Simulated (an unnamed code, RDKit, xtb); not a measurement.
# Isomers of [C5H8ClO2]+, a sample narrowed down, part 2 of 2

Which of a sample of isomers of [C5H8ClO2]+ (charge +1) is the most stable in the gas at 298.15 K, and what are its properties? The sample is small against all isomers, and the most stable one of this formula need not be in it.

xtb, the unnamed code and PySCF; isolated molecules.

**10. c666d at MP2/def2-TZVPP**

File input.yaml:

```yaml
crystal:
  periodic: [false, false, false]
  atoms:
    - {symbol: C, position_ang: [-1.616548, 1.706096, 1.365762]}
    - {symbol: C, position_ang: [-0.751253, 0.816527, 0.593153]}
    - {symbol: C, position_ang: [0.539368, 0.063045, -1.061801]}
    - {symbol: C, position_ang: [0.228816, -1.079624, -0.084580]}
    - {symbol: C, position_ang: [-0.693058, -2.157846, -0.601796]}
    - {symbol: Cl, position_ang: [-2.165137, -1.442205, -1.289898]}
    - {symbol: O, position_ang: [-0.242206, 1.161909, -0.524401]}
    - {symbol: O, position_ang: [-0.464441, -0.364814, 0.989094]}
    - {symbol: H, position_ang: [-1.470475, 1.536607, 2.440532]}
    - {symbol: H, position_ang: [-2.658575, 1.434553, 1.119304]}
    - {symbol: H, position_ang: [-1.444916, 2.751696, 1.085478]}
    - {symbol: H, position_ang: [0.182389, -0.120379, -2.083139]}
    - {symbol: H, position_ang: [1.589112, 0.383385, -1.066923]}
    - {symbol: H, position_ang: [1.126877, -1.524253, 0.366869]}
    - {symbol: H, position_ang: [-0.978821, -2.839578, 0.210885]}
    - {symbol: H, position_ang: [-0.179575, -2.737607, -1.383118]}
basis:
  gaussian:
    orbitals: def2-TZVPP
total_charge: 1
magnetization:
  spin_polarized: false
correlation:
  method: mp2
  frozen_orbitals: {Cl: 5, O: 1, H: 0, C: 1}
```

Launch:

```bash
$ dft run input.yaml --threads 4 --pin off --max-ram 7830MiB --events-out events.jsonl --progress --plain --runs-dir runs
```

The log of the run:

```text
Warning: RAYON_NUM_THREADS=4 ignored (pool sized by the plan → 4); use --threads N
Functional definition: HF
  name "HF"
  exchange = exact_x
  correlation = 0
2246 factors; integrals over basis functions are off by at most 9.9e-4 eV
mean field evaluation 1: about -21848.8457 eV, gradient 4.7e1 eV
mean field evaluation 2: about -21849.3780 eV, gradient 4.7e1 eV
mean field evaluation 4: about -21854.5426 eV, gradient 5.9e0 eV
mean field evaluation 8: about -21854.6397 eV, gradient 3.3e-1 eV
mean field -21854.64022673 eV, -803.1432147251 hartree, gradient 3.7e-6 eV, S^2 0.000000; 0 other end points of the search recorded, 0 dependent functions left out
12 core orbitals not correlated: weight in the atoms' cores, before any rotation towards them, 1.000 or more for the frozen orbitals, at most 0.000 for the correlated occupied ones
reference -21854.64022673 eV, -803.1432147251 hartree; 23, 23 occupied and 336, 336 virtual orbitals, 2246 factors
second order -39.57894367 eV of doubles, -0.00000000 eV of singles
Total energy: -21894.21917040 eV, -804.5977140774 hartree
```

Run time: 17 s. Hardware: 4 threads of Arm Neoverse V1, shared host; peak memory 1.5 GiB.

**11. c713b at CCSD(T)/def2-SVP**

File input.yaml:

```yaml
crystal:
  periodic: [false, false, false]
  atoms:
    - {symbol: C, position_ang: [0.330907, 1.140565, 1.928940]}
    - {symbol: C, position_ang: [-0.067408, 0.410374, 0.717989]}
    - {symbol: C, position_ang: [-1.263097, 0.375236, -1.349496]}
    - {symbol: C, position_ang: [-1.496305, -1.080947, -1.030054]}
    - {symbol: C, position_ang: [-0.221453, -1.658366, -0.465917]}
    - {symbol: Cl, position_ang: [-2.804852, -1.228239, 0.173614]}
    - {symbol: O, position_ang: [-0.714289, 1.042206, -0.182416]}
    - {symbol: O, position_ang: [0.241507, -0.824547, 0.628840]}
    - {symbol: H, position_ang: [1.233836, 0.696296, 2.364877]}
    - {symbol: H, position_ang: [-0.492566, 1.035167, 2.657727]}
    - {symbol: H, position_ang: [0.459647, 2.207118, 1.708529]}
    - {symbol: H, position_ang: [-2.186894, 0.917469, -1.581132]}
    - {symbol: H, position_ang: [-0.539486, 0.510940, -2.167505]}
    - {symbol: H, position_ang: [-1.793628, -1.627240, -1.936865]}
    - {symbol: H, position_ang: [-0.357277, -2.654449, -0.029528]}
    - {symbol: H, position_ang: [0.587285, -1.688383, -1.211716]}
basis:
  gaussian: {orbitals: def2-SVP}
correlation: {method: ccsd_t, frozen_orbitals: {Cl: 5, O: 1, H: 0, C: 1}}
total_charge: 1
```

Launch:

```bash
$ dft run input.yaml --threads 4 --pin off --max-ram 7830MiB --events-out events.jsonl --progress --plain --runs-dir runs
```

The log of the run, cut to the lines that bear on the results:

```text
Warning: RAYON_NUM_THREADS=4 ignored (pool sized by the plan → 4); use --threads N
[... 2 set-up lines as earlier in the session ...]
[...]
1564 factors; integrals over basis functions are off by at most 1.5e-3 eV
[...]
mean field -21839.38844868 eV, -802.5827222199 hartree, gradient 1.4e-6 eV, S^2 0.000000; 0 other end points of the search recorded, 0 dependent functions left out
12 core orbitals not correlated: weight in the atoms' cores, before any rotation towards them, 1.000 or more for the frozen orbitals, at most 0.000 for the correlated occupied ones
reference -21839.38844868 eV, -802.5827222199 hartree; 23, 23 occupied and 121, 121 virtual orbitals, 1564 factors
second order -31.52058592 eV of doubles, -0.00000000 eV of singles
cycle   1  -32.31172591 eV  change   -7.9e-1 eV  update   1.3e-1
[...]
cycle  10  -33.35142427 eV  change    3.2e-6 eV  update   9.8e-6
perturbative correction -1.06826559 eV, -0.0392580362 hartree
Total energy: -21873.80813854 eV, -803.8476224917 hartree
```

Run time: 60 s. Hardware: 4 threads of Arm Neoverse V1, shared host; peak memory 1.6 GiB.

**12. Putting it together**

Energies in kcal/mol from c666d; G adds the thermal terms to the CCSD(T)/def2-SVP + MP2/def2-TZVPP - MP2/def2-SVP energy. The columns left of the relaxed level are at the tight-binding geometries.

```
label                SMILES     spin  GFN2-xTB  HF/STO-3G  r2SCAN-D4/def2-SVP  PBE0-D3(BJ)/def2-SVP  HF/def2-SVP  MP2/def2-SVP  CCSD(T)/def2-SVP + MP2/def2-TZVPP - MP2/def2-SVP    G  share at equilibrium     T1
c666d  C[C+]1OC[C@H](CCl)O1  singlet       0.0        0.0                 0.0                   0.0          0.0           0.0                                               0.0  0.0                99.9 %  0.014
c713b      C[C+]1OCC(Cl)CO1  singlet      -1.0        6.0                 1.8                   1.8          1.8           2.0                                               3.3  3.9                 0.1 %  0.014
c455c        ClCC[C+]1OCCO1  singlet       5.9        3.2                 7.7                   7.0          5.0           6.6                                               5.6  6.3               < 0.1 %  0.014
```

Lowest found: c666d, `C[C+]1OC[C@H](CCl)O1`, a singlet. Bond lengths: C1–C2 1.462 Å, C3–C4 1.535 Å, C4–C5 1.510 Å, C5–Cl6 1.776 Å, C2–O7 1.276 Å, C3–O7 1.452 Å, C2–O8 1.279 Å, C4–O8 1.464 Å, C1–H9 1.098 Å, C1–H10 1.105 Å, C1–H11 1.096 Å, C3–H12 1.097 Å, C3–H13 1.098 Å, C4–H14 1.099 Å, C5–H15 1.099 Å, C5–H16 1.100 Å. Some angles: C1–C2–O7 122.3°, C1–C2–O8 122.1°, O7–C2–O8 115.6°, C3–C4–C5 115.9°, C3–C4–O8 101.5°, C5–C4–O8 108.1°, C4–C3–O7 102.6°, C4–C5–Cl6 110.6°, C2–O7–C3 109.5°, C2–O8–C4 109.3°.

```xyz
16

C    -1.6165    1.7061    1.3658
C    -0.7513    0.8165    0.5932
C     0.5394    0.0630   -1.0618
C     0.2288   -1.0796   -0.0846
C    -0.6931   -2.1578   -0.6018
Cl   -2.1651   -1.4422   -1.2899
O    -0.2422    1.1619   -0.5244
O    -0.4644   -0.3648    0.9891
H    -1.4705    1.5366    2.4405
H    -2.6586    1.4346    1.1193
H    -1.4449    2.7517    1.0855
H     0.1824   -0.1204   -2.0831
H     1.5891    0.3834   -1.0669
H     1.1269   -1.5243    0.3669
H    -0.9788   -2.8396    0.2109
H    -0.1796   -2.7376   -1.3831
```

**13. Results**

This closing draws on all 2 parts.

```
                                 quantity                                                                    value
                   lowest structure found                                            C[C+]1OC[C@H](CCl)O1, singlet
                            next finalist                      C[C+]1OCC(Cl)CO1, singlet, 3.9 kcal/mol higher in G
share at equilibrium, among the finalists                                                                   99.9 %
                                   funnel  14 starts, 12 minima at GFN2-xTB, 8 screening runs, 3 relaxed, 3 ranked
```

In words: `C[C+]1OC[C@H](CCl)O1` comes out lowest. Among the finalists first place is clear (3.9 kcal/mol); structures outside the list aren't covered. HF/STO-3G, r2SCAN-D4/def2-SVP, PBE0-D3(BJ)/def2-SVP, HF/def2-SVP and MP2/def2-SVP already put its bonding pattern lowest among the structures in one piece; GFN2-xTB favours the singlet C[C+]1OCC(Cl)CO1. 2 minima inside the window were never screened. The search is not exhaustive (a finite list of starts, one conformer a finalist), so a lower isomer can't be ruled out. Only 4 drawn patterns were tried, so whole families of isomers are missing, and the result ranks this sample alone.
